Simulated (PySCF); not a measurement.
# C₅H₆F₂O: runs on many settings, part 2 of 2

PySCF 2.14.0. Atoms count from 0. The steps go on from the part before.

### 6 Spin-spin couplings: OPBE/IGLO-II

Job settings and geometry (Å):

```
{"job": {"kind": "j", "xc": "OPBE", "basis": "IGLO-II", "scf": {"max_cycle": 99}}, "charge": 0, "multiplicity": 1}
C     -1.647858     0.124632     0.857649
C     -0.611712     0.450198     0.338095
C     -0.097639     0.243990    -1.232818
C      0.638968    -0.555880    -0.181417
F      0.240150    -1.848991    -0.007745
C      2.079228    -0.391348     0.048781
O      2.896594    -1.171417     0.382353
F      2.438739     0.917629    -0.172586
H     -2.006678    -0.816472     0.448755
H     -2.399071     0.892776     0.686171
H     -1.513923     0.006087     1.930833
H      0.093996     1.431257     0.614678
H      0.478685     0.938897    -1.823557
H     -0.849193    -0.303222    -1.781471
```

With the program's defaults for keys left out, this is: OPBE/IGLO-II indirect spin-spin coupling, non-relativistic, gas phase.

Output:

```text
final grid: 122688 points
cycle   1  E = -468.5841973838  dE =  1.388e+00  |g| = 1.139e+00  |ddm| = 3.168e+00
cycle   2  E = -467.3080694243  dE =  1.276e+00  |g| = 2.786e+00  |ddm| = 2.762e+00
cycle   3  E = -468.7572086861  dE = -1.449e+00  |g| = 5.730e-01  |ddm| = 2.290e+00
cycle   4  E = -468.8161423804  dE = -5.893e-02  |g| = 1.943e-01  |ddm| = 4.796e-01
cycle   5  E = -468.8209174678  dE = -4.775e-03  |g| = 8.630e-02  |ddm| = 1.943e-01
cycle   6  E = -468.8226222312  dE = -1.705e-03  |g| = 2.188e-02  |ddm| = 9.892e-02
cycle   7  E = -468.8227200161  dE = -9.778e-05  |g| = 8.892e-03  |ddm| = 2.233e-02
cycle   8  E = -468.8227366849  dE = -1.667e-05  |g| = 2.357e-03  |ddm| = 7.782e-03
cycle   9  E = -468.8227379132  dE = -1.228e-06  |g| = 7.464e-04  |ddm| = 3.664e-03
cycle  10  E = -468.8227380455  dE = -1.323e-07  |g| = 1.715e-04  |ddm| = 9.034e-04
cycle  11  E = -468.8227380502  dE = -4.700e-09  |g| = 7.830e-05  |ddm| = 1.985e-04
cycle  12  E = -468.8227380515  dE = -1.232e-09  |g| = 1.936e-05  |ddm| = 6.724e-05
cycle  13  E = -468.8227380516  dE = -8.970e-11  |g| = 4.274e-06  |ddm| = 2.480e-05
converged SCF energy = -468.8227380516

Indirect spin-spin couplings (Hz)
  i      j    bonds     total        FC       PSO       DSO        SD
  0 C    1 C    1     84.279    86.680    -2.642     0.240         -
  0 C    2 C    2     -1.764    -1.479    -0.243    -0.042         -
  0 C    3 C    2     -2.956    -2.816    -0.143     0.002         -
  0 C    4 F    3      3.676     3.637    -0.036     0.044     0.032
  0 C    5 C    3     -0.366    -0.347     0.020    -0.039         -
  0 C    8 H    1     88.849    86.907     0.849     1.094         -
  0 C    9 H    1     97.242    95.238     0.989     1.015         -
  0 C   10 H    1     95.493    93.541     0.924     1.029         -
  0 C   11 H    2      3.145     3.225     0.359    -0.439         -
  0 C   12 H    3      2.656     2.719     0.396    -0.460         -
  0 C   13 H    3      3.677     3.687    -0.002    -0.008         -
  1 C    2 C    1      1.687     2.045    -0.603     0.245         -
  1 C    3 C    1     -2.556    -2.208    -0.674     0.327         -
  1 C    4 F    2      8.921     5.274     4.329     0.118    -0.801
  1 C    5 C    2     -0.200     0.050    -0.313     0.062         -
  1 C    6 O    3      0.273     0.106     0.130     0.036         -
  1 C    7 F    3     -0.034    -0.631     1.181     0.118    -0.702
  1 C    8 H    2    -15.839   -15.470    -0.114    -0.255         -
  1 C    9 H    2     -9.872    -9.481    -0.114    -0.278         -
  1 C   10 H    2    -12.856   -12.396    -0.181    -0.279         -
  1 C   11 H    1    120.937   119.220     0.561     1.156         -
  1 C   12 H    2     -1.024    -1.151     0.282    -0.155         -
  1 C   13 H    2     -3.452    -3.566     0.062     0.052         -
  2 C    3 C    1     16.394    17.055    -0.979     0.317         -
  2 C    4 F    2     -2.809    -1.221    -1.455    -0.054    -0.079
  2 C    5 C    2      0.538     0.809    -0.327     0.056         -
  2 C    6 O    3      0.222     0.025     0.146     0.051         -
  2 C    7 F    3     -1.309    -1.780     0.672     0.124    -0.325
  2 C    8 H    3      7.204     7.273    -0.135     0.066         -
  2 C    9 H    3      2.064     2.134     0.061    -0.131         -
  2 C   10 H    3     22.630    22.759     0.323    -0.453         -
  2 C   11 H    2     -3.427    -3.460    -0.167     0.200         -
  2 C   12 H    1    159.710   158.937    -0.149     0.922         -
  2 C   13 H    1    128.137   127.037     0.164     0.936         -
  3 C    4 F    1   -361.729  -385.593    10.567     1.120    12.177
  3 C    5 C    1    102.033   104.094    -2.518     0.456         -
  3 C    6 O    2      0.161    -1.020     1.164     0.018         -
  3 C    7 F    2     83.526    87.392    -2.777     0.229    -1.318
  3 C    8 H    3      6.085     6.092    -0.166     0.158         -
  3 C    9 H    3     23.978    24.065     0.257    -0.345         -
  3 C   10 H    3      3.186     3.224    -0.020    -0.018         -
  3 C   11 H    2     -2.623    -2.815    -0.261     0.453         -
  3 C   12 H    2     -2.285    -2.396     0.065     0.046         -
  3 C   13 H    2     -4.590    -4.659     0.039     0.030         -
  4 F    5 C    2     11.586    15.907    -4.396     0.235    -0.160
  4 F    6 O    3     -0.567    -0.363    -0.072     0.006    -0.138
  4 F    7 F    3    -69.399   -45.829   -34.514    -1.405    12.349
  4 F    8 H    4      2.922     2.720    -1.156     1.443    -0.086
  4 F    9 H    4     -0.424    -0.621     1.623    -1.325    -0.100
  4 F   10 H    4      1.769     1.865     0.007    -0.076    -0.027
  4 F   11 H    3     -2.045    -1.125     1.062    -1.378    -0.604
  4 F   12 H    3      6.416     6.506     1.622    -1.699    -0.014
  4 F   13 H    3     19.886    19.273     0.998     0.345    -0.731
  5 C    6 O    1     38.116    28.789     9.450    -0.123         -
  5 C    7 F    1   -448.995  -417.462   -35.224     1.154     2.537
  5 C    8 H    4     -0.718    -0.715     0.164    -0.167         -
  5 C    9 H    4      0.793     0.781     0.254    -0.242         -
  5 C   10 H    4      1.020     1.004     0.032    -0.016         -
  5 C   11 H    3      1.795     1.837    -0.395     0.354         -
  5 C   12 H    3      2.672     2.741    -0.292     0.222         -
  5 C   13 H    3      1.561     1.572     0.225    -0.237         -
  6 O    7 F    2     75.255    10.561    66.998     0.205    -2.508
  6 O    9 H    5     -0.249    -0.241    -0.179     0.171         -
  7 F    8 H    5      1.834     1.985     1.001    -1.045    -0.108
  7 F    9 H    5     -0.826    -0.662     0.633    -0.748    -0.049
  7 F   10 H    5     -0.184    -0.247     0.609    -0.525    -0.022
  7 F   11 H    4     -0.423    -0.056    -1.979     1.574     0.038
  7 F   12 H    4      1.438     2.049    -2.043     1.295     0.138
  8 H    9 H    2    -17.414   -17.405     2.302    -2.311         -
  8 H   10 H    2    -16.022   -16.026     2.192    -2.188         -
  8 H   11 H    3     41.395    41.560     2.684    -2.849         -
  8 H   12 H    4     -0.878    -0.759     1.452    -1.571         -
  8 H   13 H    4     -0.566    -0.674    -1.443     1.551         -
  9 H   10 H    2    -18.097   -18.077     2.422    -2.441         -
  9 H   11 H    3      9.541     9.682     0.612    -0.754         -
  9 H   12 H    4     -0.659    -0.542     0.889    -1.006         -
  9 H   13 H    4     -0.701    -0.623     0.108    -0.186         -
 10 H   11 H    3     12.842    12.967     0.420    -0.545         -
 10 H   12 H    4     -0.505    -0.377     1.681    -1.808         -
 10 H   13 H    4     -3.187    -3.066     1.555    -1.676         -
 11 H   12 H    3      5.009     4.971    -0.530     0.569         -
 11 H   13 H    3      4.866     4.955     1.926    -2.015         -
 12 H   13 H    2     -9.270    -9.293     2.631    -2.609         -
```

Wall time 1.7 min (1 thread, shared host).

A normal end doesn't make this result sound: one atom of the first bond was moved so that the bond is 0.8 times as long. Its HOMO lies at -6.27 eV, against -8.44 eV in step 2 (B97-2/pcSseg-1), a different level, so the two don't compare directly.

### 7 Run by run: NMR shifts

Isotropic shieldings (ppm) of some atoms, chosen among heavy atoms and hydrogens apart, means over like atoms, with basis size and wall time:

```tsv
run	C5	C3	H12	H8	F7	F4	O6	functions	time
B97-2/pcSseg-1	20.1	109.6	30.16	30.34	158.3	408.2	-99.7	166	1.9 min
BLYP/pcSseg-1	8.9	96.3	30.12	30.33	133.0	392.4	-105.7	166	80 s
PBE0/6-31G in methanol	36.9	122.8	30.74	31.45	159.3	423.0	-73.3	84	26 s
```

### 8 Summary of results

What follows sums up all 2 parts.

| quantity | value |
| --- | --- |
| 13C shifts against TMS (B97-2/pcSseg-1) | 166.1, 76.6, 28.1, 25.4, 14.8 ppm |
| 1H shifts against TMS (B97-2/pcSseg-1, means over atoms taken as alike) | 1.83, 1.67, 1.49, 1.21 ppm |
| 19F shifts against CFCl3 (B97-2/pcSseg-1) | 13.5, -236.4 ppm |
| 17O shifts against H2O (B97-2/pcSseg-1) | 432.9 ppm |
| largest coupling of the table (PBE0/ANO-RCC-VDZP) | 1J(C,F) C5–F7, -254.5 Hz |
| range of the shielding of O6 | -105.7 to -73.3 ppm |
| property runs in this session | 5, of which 0 failed and 1 gave unsound results |

What this shows: Single values in the summary come from the first run of each kind that ended normally (B97-2/pcSseg-1; PBE0/ANO-RCC-VDZP), which need not be the best level. At B97-2/pcSseg-1: The largest span, 670 ppm, is at O6, where the paramagnetic term is -497 ppm. In the run at PBE0/ANO-RCC-VDZP, the largest coupling of the table is C5–F7, -254.5 Hz, of which the Fermi-contact term gives -217.0 Hz. Couplings across rotatable bonds belong to this one conformer; where others are populated, the observed values are averages. Density functionals describe couplings to fluorine poorly, F–F couplings above all, so those rows are rough. Across the 3 runs the shielding of O6 moves most, between -105.7 (BLYP/pcSseg-1) and -73.3 ppm (PBE0/6-31G in methanol). Couplings from bases without tight functions are rough.
